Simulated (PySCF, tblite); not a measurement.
**C₇H₁₄Se: geometry, infrared bands and NMR shifts**

Wanted: the infrared bands and NMR shifts of C₇H₁₄Se (`CCC/C(C)=C\[Se]C`), by calculation.

Programs: tblite 0.8.0 and PySCF 2.14.0, with density-fitted response routines of our own. Each step states its level of theory. These are calculated values for one molecule in the gas phase, unless marked as measured. Atoms count from 0, in the outputs and in this text.

## Step 1: The molecule as given

22 atoms, charge 0, multiplicity 1; geometry from: force field or distance geometry start.

Bonds of the start (Å): C0–C1 1.50, C1–C2 1.52, C2–C3 1.46, C3–C4 1.49, C3–C5 1.33, C5–Se6 1.94, Se6–C7 1.96, C0–H8 1.11, C0–H9 1.11, C0–H10 1.10, C1–H11 1.11, C1–H12 1.11, C2–H13 1.12, C2–H14 1.11, C4–H15 1.13, C4–H16 1.10, C4–H17 1.11, C5–H18 1.10, C7–H19 1.11, C7–H20 1.09, C7–H21 1.11.

## Step 2: Relaxing the molecule with GFN2-xTB

What the job is given:

```
{"job": {"kind": "relax", "xc": "GFN2-xTB", "basis": "xTB"}, "charge": 0, "multiplicity": 1}
C     -2.820300     1.029800     0.242200
C     -1.959100    -0.187500     0.428700
C     -0.632600     0.140100    -0.230900
C      0.356500    -0.931200    -0.160200
C      0.000400    -2.254000    -0.751400
C      1.546400    -0.810700     0.428200
Se     2.103400     0.864100     1.244100
C      3.329400     1.771800     0.016100
H     -2.631600     1.530200    -0.726400
H     -2.636100     1.726500     1.087800
H     -3.886000     0.740300     0.261600
H     -1.888100    -0.381100     1.516800
H     -2.439500    -1.021700    -0.130300
H     -0.218200     1.015300     0.331900
H     -0.879300     0.476100    -1.260000
H     -0.310500    -2.891800     0.122600
H     -0.777800    -2.122500    -1.512000
H      0.871900    -2.772400    -1.204000
H      2.223800    -1.681200     0.443200
H      3.876400     0.990400    -0.553600
H      4.032000     2.340500     0.628800
H      2.728600     2.448300    -0.625100
```

Command:

```sh
$ OMP_NUM_THREADS=1 python probes_run.py task.json out
```

One launch serves the whole session: the jobs run in the order shown.

**Question.** This job is followed by: GFN2-xTB harmonic vibrations, gas phase; GIAO PBE0/pcSseg-1 NMR shielding, non-relativistic, gas phase. Predict these results of the whole session: strongest single infrared mode (GFN2-xTB); zero-point energy (GFN2-xTB); 13C shifts against TMS (PBE0/pcSseg-1); 1H shifts against TMS (PBE0/pcSseg-1, means over atoms taken as alike); 77Se shifts against Me2Se (PBE0/pcSseg-1); surface potential, least and greatest.

**Answer**, as computed:

| quantity | value |
| --- | --- |
| strongest single infrared mode (GFN2-xTB) | 3029 cm⁻¹, 55 km/mol |
| zero-point energy (GFN2-xTB) | 118.5 kcal/mol |
| 13C shifts against TMS (PBE0/pcSseg-1) | 144.7, 131.4, 42.3, 26.9, 24.8, 17.1, 15.4 ppm |
| 1H shifts against TMS (PBE0/pcSseg-1, means over atoms taken as alike) | 5.65, 2.11, 1.94, 1.91, 1.40, 1.01 ppm |
| 77Se shifts against Me2Se (PBE0/pcSseg-1) | 125 ppm |
| surface potential, least and greatest | -1.01 V and 0.86 V |

**Reading.** Relaxing lowered the energy by 0.679 eV in 205 steps; the close pair that moved most is C5–Se6, from 1.944 to 1.904 Å. No mode is imaginary among the 60: a minimum at this level. Unscaled tight-binding wavenumbers are off by several per cent, some by more. Its intensities can rank the bands wrongly. H18 (hydrogen on an alkene CH) lies farthest downfield among hydrogen, at 5.65 ppm; a vinylic proton, deshielded by the sp2 carbon and the C=C anisotropy. At PBE0/pcSseg-1: The largest span, 822 ppm, is at Se6, where the paramagnetic term is -1369 ppm. Spin-orbit coupling is left out, which matters for shieldings and couplings at and beside the heavy atoms.

Wall time with 22 atoms in the input: PBE0/pcSseg-1 NMR shielding in PySCF, 94 s, on one thread of Arm Neoverse N1. The hosts were shared, so the times are rough.
